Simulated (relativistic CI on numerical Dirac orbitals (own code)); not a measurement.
**Fl XCVIII (Fl⁹⁷⁺): levels and lines**

Aim: the low levels of Fl⁹⁷⁺, their labels and the strongest lines; further runs change one setting each.

The numbers are computed with relativistic CI on numerical Dirac orbitals (own code) version 4 (Dirac-Coulomb-Breit CI, KLI orbitals optimised for each configuration, model QED (radiative potential, 1s self-energy scaled to tabulated hydrogen-like ionisation energies)), except any that are marked as measured or tabulated.

## (1) The system

```
ion                       : Fl⁹⁷⁺ (Fl XCVIII)
nuclear charge            : 114
electrons                 : 17
isotope                   : A = 290
first configuration typed : [Ne] 3s2 3p5
```

Outer shells as boxes (Hund's rule):

first configuration typed
```
[Ne] core
3s [↑↓]
3p [↑↓][↑↓][↑ ]
```

## (2) The main run

The run's settings:

```ini
atom Fl  Z=114  charge=97  electrons=17
nucleus A=290  rms_radius_fm=6.1036
hamiltonian dirac-coulomb  breit=on  qed=on  c_scale=1
orbitals kli  potential=per-configuration
slater_scale 1
correlation none
mixing on
configurations
  [Ne] 3s2 3p5
  [Ne] 3s2 3p4 3d
  [Ne] 3s 3p6
  [Ne] 3s 3p5 3d
  [Ne] 3s 3p4 3d2
  [Ne] 3p6 3d
  [Ne] 3s2 3p4 4s
  [Ne] 3s2 3p3 3d 4p
  [Ne] 3s2 3p4 4p
  [Ne] 3s 3p4 3d 4s
  [Ne] 3s2 3p4 4d
  [Ne] 3p6 4s
  [Ne] 3s2 3p4 4f
  [Ne] 3s 3p5 4s
  [Ne] 3p6 4p
  [Ne] 3s 3p5 4p
  [Ne] 3s2 3p4 5s
  [Ne] 3p5 3d 4p
  [Ne] 3s2 3p3 4s 4p
  [Ne] 3s 3p5 4d
  [Ne] 3s2 3p4 5p
  [Ne] 3s 3p5 4f
  [Ne] 3s2 3p4 5d
  [Ne] 3s2 3p4 5f
  [Ne] 3s2 3p4 5g
  [Ne] 3s 3p4 4s2
  [Ne] 3s2 3p4 6s
  [Ne] 3s2 3p4 6p
  [Ne] 3s2 3p3 3d2
  [Ne] 3s2 3p2 3d3
  [Ne] 3s 3p3 3d3
  [Ne] 3s2 3p2 3d2 4s
  [Ne] 3s2 3p2 3d2 4p
  [Ne] 3s2 3p2 3d2 4d
  [Ne] 3p5 3d2
  [Ne] 3p4 3d3
  [Ne] 3p4 3d2 4s
  [Ne] 3p4 3d2 4p
  [Ne] 3p4 3d2 4d
  [Ne] 3s2 3p3 3d 4s
  [Ne] 3s 3p3 3d2 4s
  [Ne] 3s2 3p2 3d 4s2
  [Ne] 3s2 3p2 3d 4s 4p
  [Ne] 3s2 3p2 3d 4s 4d
  [Ne] 3p5 3d 4s
  [Ne] 3p4 3d 4s2
  [Ne] 3p4 3d 4s 4p
  [Ne] 3p4 3d 4s 4d
  [Ne] 3s2 3p3 4s2
  [Ne] 3s 3p3 3d 4s2
  [Ne] 3s2 3p2 4s2 4p
  [Ne] 3s2 3p2 4s2 4d
  [Ne] 3s2 3p3 4p2
  [Ne] 3s2 3p2 3d 4p2
  [Ne] 3s 3p3 3d 4p2
  [Ne] 3s2 3p2 4s 4p2
  [Ne] 3s2 3p2 4p3
  [Ne] 3s2 3p2 4p2 4d
end
```

The run is started by

```console
$ python run_levels.py task.json out
```

One command runs all members of the session, one after another, from task.json.

From the run's result record (rounded, not every field):

```text
status: converged
levels [i, E_cm, J2, conf, term, w_term, jj, w_jj, g, tau_s, A_per_gI_MHz, B_per_Q_MHz]:
  - [0, 0, 3, "3s2 3p5", "2P*", 0.9974, "3p3/2^3", 0.9974, 1.298, "-", 1.025e+06, -2.387e+06]
  - [1, 3363142, 3, "3s2 3p4 3d", "2D", 0.3446, "3p3/2^2 3d3/2", 0.9985, 1.151, 1.157e-10, 9.006e+05, -1.371e+06]
  - [2, 3459011.1, 5, "3s2 3p4 3d", "4D", 0.3042, "3p3/2^2 3d3/2", 0.9964, 1.113, 3.728e-11, 8.494e+05, -4.326e+04]
  - [3, 3463582, 7, "3s2 3p4 3d", "2F", 0.3823, "3p3/2^2 3d3/2", 0.9988, 1.071, 0.0601, 8.252e+05, 4.75e+05]
  - [4, 3473780.6, 1, "3s2 3p4 3d", "4P", 0.5352, "3p3/2^2 3d3/2", 0.9979, 1.798, 1.375e-11, 1.495e+06, "-"]
  - [5, 3771009.6, 3, "3s2 3p4 3d", "2D", 0.6535, "3p3/2^2 3d3/2", 0.9972, 0.8027, 7.151e-11, 5.922e+05, 1.559e+06]
  - [6, 6937873.8, 3, "3s2 3p3 3d2", "4F*", 0.2705, "3p3/2 3d3/2^2", 0.9986, 0.8809, 1.969e-11, 6.747e+05, -1.39e+06]
  - [7, 7026169.7, 7, "3s2 3p3 3d2", "2G*", 0.2736, "3p3/2 3d3/2^2", 0.9977, 0.9979, 2.683e-11, 7.587e+05, 2.347e+06]
  - [8, 7028925.7, 5, "3s2 3p3 3d2", "2F*", 0.249, "3p3/2 3d3/2^2", 0.997, 0.9577, 1.303e-11, 7.327e+05, -3.737e+05]
  - [9, 7042541.5, 1, "3s2 3p3 3d2", "4D*", 0.4777, "3p3/2 3d3/2^2", 0.9984, 0.2153, 8.127e-12, 1.129e+05, "-"]
  - [10, 7421262.4, 3, "3s2 3p3 3d2", "2P*", 0.2453, "3p3/2 3d3/2^2", 0.9966, 1.296, 1.363e-11, 9.981e+05, 2.336e+06]
  - [11, 8023305.7, 7, "3s2 3p4 3d", "2F", 0.4956, "3p3/2^2 3d5/2", 0.9989, 1.222, 9.83e-10, 5.4e+05, 1.799e+05]
  - [12, 8036548.5, 9, "3s2 3p4 3d", "4F", 0.6689, "3p3/2^2 3d5/2", 0.999, 1.226, 9.96e-10, 5.674e+05, 4.696e+05]
  - [13, 8195148, 1, "3s2 3p4 3d", "2P", 0.6478, "3p3/2^2 3d5/2", 0.9977, 1.033, 5.737e-13, -8.767e+05, "-"]
  - [14, 8465473.1, 5, "3s2 3p4 3d", "2D", 0.5677, "3p3/2^2 3d5/2", 0.9984, 1.181, 1.467e-10, 2.84e+05, 2.848e+06]
  - [15, 8562596.5, 3, "3s2 3p4 3d", "2P", 0.4573, "3p3/2^2 3d5/2", 0.9971, 1.185, 1.683e-13, 3.097e+05, -4.248e+04]
  - [16, 8617015.7, 5, "3s2 3p4 3d", "2D", 0.6478, "3p3/2^2 3d5/2", 0.9951, 1.188, 1.197e-13, 4.055e+05, -2.413e+06]
  - [17, 10758703, 3, "3s2 3p2 3d3", "4F", 0.3219, "3p1/2^2 3d3/2^3", 0.9984, 0.7482, 6.148e-12, 5.575e+05, -4.374e+05]
  - [18, 11534587, 9, "3s2 3p3 3d2", "4G*", 0.3321, "3p3/2 3d3/2 3d5/2", 0.9993, 1.142, 3.107e-11, 5.19e+05, 1.993e+06]
  - [19, 11615135, 7, "3s2 3p3 3d2", "4F*", 0.219, "3p3/2 3d3/2 3d5/2", 0.999, 1.183, 2.024e-12, 4.843e+05, 6.399e+05]
  - [20, 11773862, 11, "3s2 3p3 3d2", "2H*", 0.439, "3p3/2 3d3/2 3d5/2", 0.9973, 1.101, 6.035e-11, 5.226e+05, 3.151e+06]
  - [21, 11789782, 5, "3s2 3p3 3d2", "2F*", 0.2404, "3p3/2 3d3/2 3d5/2", 0.9988, 1.126, 3.875e-13, 4.149e+05, -6.111e+05]
  - [22, 11792171, 3, "3s2 3p3 3d2", "4D*", 0.3346, "3p3/2 3d3/2 3d5/2", 0.9979, 1.051, 3.482e-13, 1.049e+05, 9.903e+04]
  - [23, 11800706, 1, "3s2 3p3 3d2", "4P*", 0.3934, "3p3/2 3d3/2 3d5/2", 0.9984, 1.552, 3.678e-13, -3.236e+05, "-"]
  - [24, 11806707, 5, "3s2 3p3 3d2", "4D*", 0.2734, "3p3/2 3d3/2 3d5/2", 0.9989, 1.322, 1.168e-12, 4.04e+05, 1.086e+06]
  - [25, 11864649, 7, "3s2 3p3 3d2", "2F*", 0.3181, "3p3/2 3d3/2 3d5/2", 0.9983, 1.062, 4.165e-13, 4.697e+05, 3.878e+04]
  - [26, 12035051, 7, "3s2 3p3 3d2", "2G*", 0.2446, "3p3/2 3d3/2 3d5/2", 0.9952, 1.092, 1.484e-13, 4.184e+05, -7.151e+05]
  - [27, 12038387, 5, "3s2 3p3 3d2", "2D*", 0.2534, "3p3/2 3d3/2 3d5/2", 0.9959, 1.158, 1.581e-13, 4.981e+05, 1.896e+04]
  - [28, 12097103, 9, "3s2 3p3 3d2", "2G*", 0.3936, "3p3/2 3d3/2 3d5/2", 0.9991, 1.056, 1.387e-13, 4.815e+05, 6.137e+04]
  - [29, 12101809, 3, "3s2 3p3 3d2", "2P*", 0.2253, "3p3/2 3d3/2 3d5/2", 0.9967, 1.319, 1.476e-13, 3.393e+05, -8.654e+05]
  - [30, 12233622, 3, "3s2 3p3 3d2", "2D*", 0.2705, "3p3/2 3d3/2 3d5/2", 0.9967, 1.036, 1.979e-13, 5.577e+05, 2.648e+05]
  - [31, 12302679, 5, "3s2 3p3 3d2", "2F*", 0.4771, "3p3/2 3d3/2 3d5/2", 0.9987, 0.917, 1.999e-13, 1.674e+05, 1.224e+06]
  - [32, 12354067, 1, "3s2 3p3 3d2", "2P*", 0.493, "3p3/2 3d3/2 3d5/2", 0.9974, 0.6498, 2.032e-13, 1.523e+06, "-"]
  - [33, 15448949, 5, "3s2 3p2 3d3", "4F", 0.3304, "3p1/2^2 3d3/2^2 3d5/2", 0.9985, 1.041, 2.346e-13, 3.034e+05, -2.594e+05]
  - [34, 15535795, 3, "3s2 3p2 3d3", "4P", 0.1859, "3p1/2^2 3d3/2^2 3d5/2", 0.9986, 1.119, 2.254e-13, 2.398e+05, -3.506e+04]
  - [35, 15551941, 9, "3s2 3p2 3d3", "2H", 0.2793, "3p1/2^2 3d3/2^2 3d5/2", 0.9993, 0.9922, 2.223e-13, 3.541e+05, 3.499e+05]
  - [36, 15583143, 7, "3s2 3p2 3d3", "2G", 0.2644, "3p1/2^2 3d3/2^2 3d5/2", 0.9981, 1.002, 2.206e-13, 3.434e+05, 1.541e+05]
  - [37, 15612494, 1, "3s2 3p2 3d3", "4P", 0.3112, "3p1/2^2 3d3/2^2 3d5/2", 0.9991, 1.729, 2.203e-13, -2.929e+05, "-"]
  - [38, 16000143, 5, "3s2 3p2 3d3", "2D", 0.2606, "3p1/2^2 3d3/2^2 3d5/2", 0.9975, 1.162, 2.134e-13, 2.065e+05, 6.42e+05]
  - [39, 16351777, 11, "3s2 3p3 3d2", "4G*", 0.4523, "3p3/2 3d5/2^2", 0.9971, 1.197, 4.148e-13, 4.255e+05, 2.69e+06]
  - [40, 16514706, 5, "3s2 3p3 3d2", "2D*", 0.3153, "3p3/2 3d5/2^2", 0.9977, 1.19, 2.683e-13, 3.201e+05, -6.952e+04]
  - [41, 16545815, 7, "3s2 3p3 3d2", "2F*", 0.3208, "3p3/2 3d5/2^2", 0.9981, 1.209, 3.236e-13, 4.57e+05, 1.179e+06]
  - [42, 16590207, 9, "3s2 3p3 3d2", "4F*", 0.4199, "3p3/2 3d5/2^2", 0.9984, 1.19, 1.377e-13, 3.436e+05, -7.844e+05]
  - [43, 16793984, 1, "3s2 3p3 3d2", "2P*", 0.483, "3p3/2 3d5/2^2", 0.9971, 0.9968, 1.153e-13, -6.168e+05, "-"]
  - [44, 16992435, 7, "3s2 3p3 3d2", "2F*", 0.3542, "3p3/2 3d5/2^2", 0.9964, 1.169, 8.268e-14, 2.854e+05, -8.406e+05]
  - "... 355 more rows left out ..."
lines, the strongest and those to the lowest levels [upper, lower, type, S_au, A_per_s, branching]:
  - [11, 2, "M1", 2.412, 7.733e+08, 0.7602]
  - [14, 2, "M1", 0.2784, 1.57e+08, 0.02304]
  - [60, 0, "M1", 1.058, 2.613e+11, 0.4443]
  - [60, 0, "E2", 9.631e-05, 6.858e+10, 0.1166]
  - [63, 2, "M1", 1.492, 1.813e+11, 0.3826]
  - [64, 1, "E2", 4.442e-05, 7.944e+09, 0.0292]
  - [64, 2, "M1", 0.3015, 1.846e+10, 0.06784]
  - [64, 2, "E2", 9.375e-05, 1.646e+10, 0.0605]
  - [84, 3, "E1", 0.0473, 3.392e+14, 0.9035]
  - [87, 3, "E1", 0.04328, 4.217e+14, 0.8114]
  - [90, 5, "E1", 0.02878, 4.169e+14, 0.7976]
  - [115, 7, "E1", 0.04844, 3.398e+14, 0.9962]
  - [130, 7, "E1", 0.04047, 3.995e+14, 0.7227]
  - [149, 12, "E1", 0.0398, 1.866e+14, 0.9985]
  - [154, 11, "E1", 0.03098, 2.207e+14, 0.983]
  - [155, 12, "E1", 0.03035, 1.73e+14, 0.7305]
  - [158, 11, "E1", 0.03506, 3.374e+14, 0.9931]
  - [160, 12, "E1", 0.05084, 3.694e+14, 0.9821]
  - [162, 14, "E1", 0.0309, 2.189e+14, 0.8512]
  - [167, 16, "E1", 0.03583, 2.552e+14, 0.7498]
  - [240, 18, "E1", 0.02859, 1.66e+14, 0.5547]
  - [244, 18, "E1", 0.0295, 2.178e+14, 0.5219]
  - [245, 20, "E1", 0.09228, 4.438e+14, 0.8754]
  - [251, 25, "E1", 0.03722, 2.698e+14, 0.609]
  - [252, 20, "E1", 0.06736, 3.947e+14, 0.9356]
  - [254, 25, "E1", 0.03245, 3.161e+14, 0.6036]
  - [261, 28, "E1", 0.05867, 3.394e+14, 0.7453]
  - [267, 28, "E1", 0.05568, 4.081e+14, 0.7965]
  - [272, 31, "E1", 0.03489, 3.383e+14, 0.6328]
  - [312, 35, "E1", 0.04964, 2.153e+14, 0.9842]
  - [314, 36, "E1", 0.04002, 2.082e+14, 0.913]
  - [321, 35, "E1", 0.03687, 1.964e+14, 0.8826]
  - [331, 38, "E1", 0.03163, 2.065e+14, 0.874]
  - [379, 39, "E1", 0.0541, 2.186e+14, 0.9864]
  - [386, 39, "E1", 0.03209, 1.524e+14, 0.8593]
  - [399, 39, "E1", 0.0497, 2.897e+14, 0.8337]
n_levels_all: 10106
total_energy [Ha]: -35671.773169
configurations [conf, odd, states, E_av_cm, breit_Ha, qed_Ha, corr_Ha]:
  - ["3s2 3p5", 1, 6, 8.86641e+06, 69.41, 59.32, "-"]
  - ["3s2 3p4 3d", 0, 150, 2.39797e+07, 68.59, 59.07, "-"]
  - ["3s 3p6", 0, 2, 2.98176e+07, 69.46, 58.57, "-"]
  - ["3s 3p5 3d", 1, 120, 4.47865e+07, 68.63, 58.32, "-"]
  - ["3s 3p4 3d2", 0, 1350, 5.98785e+07, 67.83, 58.07, "-"]
  - ["3p6 3d", 0, 10, 6.59333e+07, 68.71, 57.56, "-"]
  - ["3s2 3p4 4s", 0, 30, 6.56869e+07, 68.54, 59.45, "-"]
  - ["3s2 3p3 3d 4p", 0, 1200, 8.90111e+07, 67.73, 58.92, "-"]
  - ["3s2 3p4 4p", 1, 90, 7.38902e+07, 68.55, 59.17, "-"]
  - ["3s 3p4 3d 4s", 0, 600, 1.0155e+08, 67.75, 58.44, "-"]
  - ["3s2 3p4 4d", 0, 150, 8.00244e+07, 68.25, 59.07, "-"]
  - ["3p6 4s", 0, 2, 1.07812e+08, 68.66, 57.93, "-"]
  - ["3s2 3p4 4f", 1, 210, 8.23911e+07, 68.07, 59.06, "-"]
  - ["3s 3p5 4s", 1, 24, 8.65792e+07, 68.58, 58.69, "-"]
  - "... 44 more rows left out ..."
radial 3s2 3p5 [Ha, bohr]: {"<r^-3>(3p)": 25645.0, "<r^1>(3p)": 0.10429, "<r^2>(3p)": 0.012844, "<r^4>(3p)": 0.00026295, "zeta(3p)": 80.165}
radial 3s2 3p4 3d [Ha, bohr]: {"<r^-3>(3p)": 25649.0, "<r^1>(3p)": 0.1043, "<r^2>(3p)": 0.012847, "<r^4>(3p)": 0.00026306, "F2(3p,3p)": 4.0523, "zeta(3p)": 80.18, "<r^-3>(3d)": 3795.7, "<r^1>(3d)": 0.097126, "<r^2>(3d)": 0.010912, "<r^4>(3d)": 0.00019837, "F2(3p,3d)": 4.183, "G1(3p,3d)": 4.4341, "G3(3p,3d)": 2.9436, "zeta(3d)": 8.462}
ionisation_energy [eV]: 16357.0
```

Wall time 25 s (1 thread of Arm Neoverse N1, shared host).

The same levels in spectroscopic notation (° marks odd parity):

```csv
level,energy (eV),LS purity (%),jj purity (%),radiative lifetime (s)
3p5 2P°3/2,0.00,100,100,-
3p4 3d [3p3/2^2 3d3/2] J=3/2,416.98,34,100,1.2e-10
3p4 3d [3p3/2^2 3d3/2] J=5/2,428.86,30,100,3.7e-11
3p4 3d [3p3/2^2 3d3/2] J=7/2,429.43,38,100,0.06
3p4 3d [3p3/2^2 3d3/2] J=1/2,430.69,54,100,1.4e-11
3p4 3d [3p3/2^2 3d3/2] J=3/2 (ii),467.55,65,100,7.2e-11
3p3 3d2 [3p3/2 3d3/2^2] J=3/2°,860.19,27,100,2e-11
3p3 3d2 [3p3/2 3d3/2^2] J=7/2°,871.13,27,100,2.7e-11
3p3 3d2 [3p3/2 3d3/2^2] J=5/2°,871.48,25,100,1.3e-11
3p3 3d2 [3p3/2 3d3/2^2] J=1/2°,873.16,48,100,8.1e-12
3p3 3d2 [3p3/2 3d3/2^2] J=3/2° (ii),920.12,25,100,1.4e-11
3p4 3d [3p3/2^2 3d5/2] J=7/2,994.76,50,100,9.8e-10
3p4 3d [3p3/2^2 3d5/2] J=9/2,996.41,67,100,1e-09
3p4 3d [3p3/2^2 3d5/2] J=1/2,1016.07,65,100,5.7e-13
```

Where the configurations lie:

```csv
configuration,levels among the lowest 60,parity,lowest (eV),highest (eV)
3p5,1,odd,0.00,0.00
3p4 3d,11,even,416.98,1068.37
3p3 3d2,29,odd,860.19,2134.98
3p2 3d3,19,even,1333.91,3165.15
```

The strongest allowed lines among the lowest 400 of 10106 levels, ranked by gA:

```csv
upper,lower,wavelength (nm),A (1/s)
3p2 3d3 [3p1/2 3p3/2 3d3/2^2 3d5/2] J=11/2 (iii),3p3 3d2 [3p3/2 3d3/2 3d5/2] J=11/2°,0.3274,4.44e+14
3p2 3d3 [3p1/2 3p3/2 3d3/2^2 3d5/2] J=9/2 (v),3p3 3d2 [3p3/2 3d3/2 3d5/2] J=11/2°,0.3258,3.95e+14
3p2 3d3 [3p1/2 3p3/2 3d3/2^2 3d5/2] J=9/2 (vi),3p3 3d2 [3p3/2 3d3/2 3d5/2] J=9/2° (ii),0.3272,3.39e+14
3p2 3d3 [3p1/2 3p3/2 3d3/2^2 3d5/2] J=7/2 (viii),3p3 3d2 [3p3/2 3d3/2 3d5/2] J=9/2° (ii),0.3257,4.08e+14
3p2 3d3 [3p1/2 3p3/2 3d3/2 3d5/2^2] J=13/2 (iii),3p3 3d2 [3p3/2 3d5/2^2] J=11/2°,0.3296,2.19e+14
3p3 3d2 [3p1/2 3p3/2^2 3d3/2 3d5/2] J=7/2° (viii),3p4 3d [3p3/2^2 3d5/2] J=9/2,0.3267,3.69e+14
3p2 3d3 [3p1/2 3p3/2 3d3/2 3d5/2^2] J=9/2 (viii),3p3 3d2 [3p3/2 3d5/2^2] J=11/2°,0.3264,2.9e+14
3p2 3d3 [3p1/2 3p3/2 3d3/2^3] J=7/2,3p3 3d2 [3p3/2 3d3/2^2] J=7/2°,0.3305,3.4e+14
3p3 3d2 [3p1/2 3p3/2^2 3d3/2^2] J=7/2° (ii),3p4 3d [3p3/2^2 3d3/2] J=7/2,0.3281,3.39e+14
3s 3p3 3d3 [3s 3p3/2 3d3/2^2 3d5/2] J=11/2° (iii),3p2 3d3 [3p1/2^2 3d3/2^2 3d5/2] J=9/2,0.3389,2.15e+14
```

## (3) Correlation estimate p86

The settings differ from step 2 so:

```diff
@@ -5,3 +5,3 @@
 slater_scale 1
-correlation none
+correlation p86
 mixing on
```

Results of the run:

```text
status: converged
levels [i, E_cm, J2, conf, term, w_term, w_jj]:
  - [0, 0, 3, "3s2 3p5", "2P*", 0.9974, 0.9974]
  - [1, 3366221, 3, "3s2 3p4 3d", "2D", 0.3446, 0.9985]
  - [2, 3462089.2, 5, "3s2 3p4 3d", "4D", 0.3042, 0.9964]
  - [3, 3466660.1, 7, "3s2 3p4 3d", "2F", 0.3823, 0.9988]
  - [4, 3476858.7, 1, "3s2 3p4 3d", "4P", 0.5352, 0.9979]
  - [5, 3774091.5, 3, "3s2 3p4 3d", "2D", 0.6535, 0.9972]
  - [6, 6943528.5, 3, "3s2 3p3 3d2", "4F*", 0.2705, 0.9986]
  - [7, 7031825.4, 7, "3s2 3p3 3d2", "2G*", 0.2736, 0.9977]
  - [8, 7034581.4, 5, "3s2 3p3 3d2", "2F*", 0.249, 0.997]
  - [9, 7048197.2, 1, "3s2 3p3 3d2", "4D*", 0.4777, 0.9984]
  - [10, 7426916.8, 3, "3s2 3p3 3d2", "2P*", 0.2453, 0.9966]
  - [11, 8026382.8, 7, "3s2 3p4 3d", "2F", 0.4956, 0.9989]
  - "... 388 more rows left out ..."
n_levels_all: 10106
total_energy [Ha]: -35673.57783
configurations [conf, odd, states, E_av_cm, breit_Ha, qed_Ha, corr_Ha]:
  - ["3s2 3p5", 1, 6, 8.86639e+06, 69.41, 59.32, -1.805]
  - ["3s2 3p4 3d", 0, 150, 2.39828e+07, 68.59, 59.07, -1.791]
  - ["3s 3p6", 0, 2, 2.98184e+07, 69.46, 58.57, -1.801]
  - ["3s 3p5 3d", 1, 120, 4.47904e+07, 68.63, 58.32, -1.787]
  - ["3s 3p4 3d2", 0, 1350, 5.9885e+07, 67.83, 58.07, -1.775]
  - ["3p6 3d", 0, 10, 6.59379e+07, 68.71, 57.56, -1.784]
  - ["3s2 3p4 4s", 0, 30, 6.56994e+07, 68.54, 59.45, -1.748]
  - ["3s2 3p3 3d 4p", 0, 1200, 8.90262e+07, 67.73, 58.92, -1.736]
  - ["3s2 3p4 4p", 1, 90, 7.39027e+07, 68.55, 59.17, -1.747]
  - ["3s 3p4 3d 4s", 0, 600, 1.01566e+08, 67.75, 58.44, -1.733]
  - ["3s2 3p4 4d", 0, 150, 8.00378e+07, 68.25, 59.07, -1.743]
  - ["3p6 4s", 0, 2, 1.07826e+08, 68.66, 57.93, -1.741]
  - ["3s2 3p4 4f", 1, 210, 8.24101e+07, 68.07, 59.06, -1.718]
  - ["3s 3p5 4s", 1, 24, 8.65925e+07, 68.58, 58.69, -1.744]
  - "... 44 more rows left out ..."
ionisation_energy [eV]: 16359.4
```

Wall time 25 s (1 thread of Arm Neoverse N1, shared host).

How the levels moved (eV, from the main run's lowest level):

```csv
level,main run,shift
3p4 3d [3p3/2^2 3d3/2] J=3/2,416.98,+0.38
3p4 3d [3p3/2^2 3d3/2] J=5/2,428.86,+0.38
3p4 3d [3p3/2^2 3d3/2] J=7/2,429.43,+0.38
3p4 3d [3p3/2^2 3d3/2] J=1/2,430.69,+0.38
3p4 3d [3p3/2^2 3d3/2] J=3/2 (ii),467.55,+0.38
3p3 3d2 [3p3/2 3d3/2^2] J=3/2°,860.19,+0.70
3p3 3d2 [3p3/2 3d3/2^2] J=7/2°,871.13,+0.70
3p3 3d2 [3p3/2 3d3/2^2] J=5/2°,871.48,+0.70
3p3 3d2 [3p3/2 3d3/2^2] J=1/2°,873.16,+0.70
3p3 3d2 [3p3/2 3d3/2^2] J=3/2° (ii),920.12,+0.70
3p4 3d [3p3/2^2 3d5/2] J=7/2,994.76,+0.38
3p4 3d [3p3/2^2 3d5/2] J=9/2,996.41,+0.38
```

(Continued in part 2 of 2.)
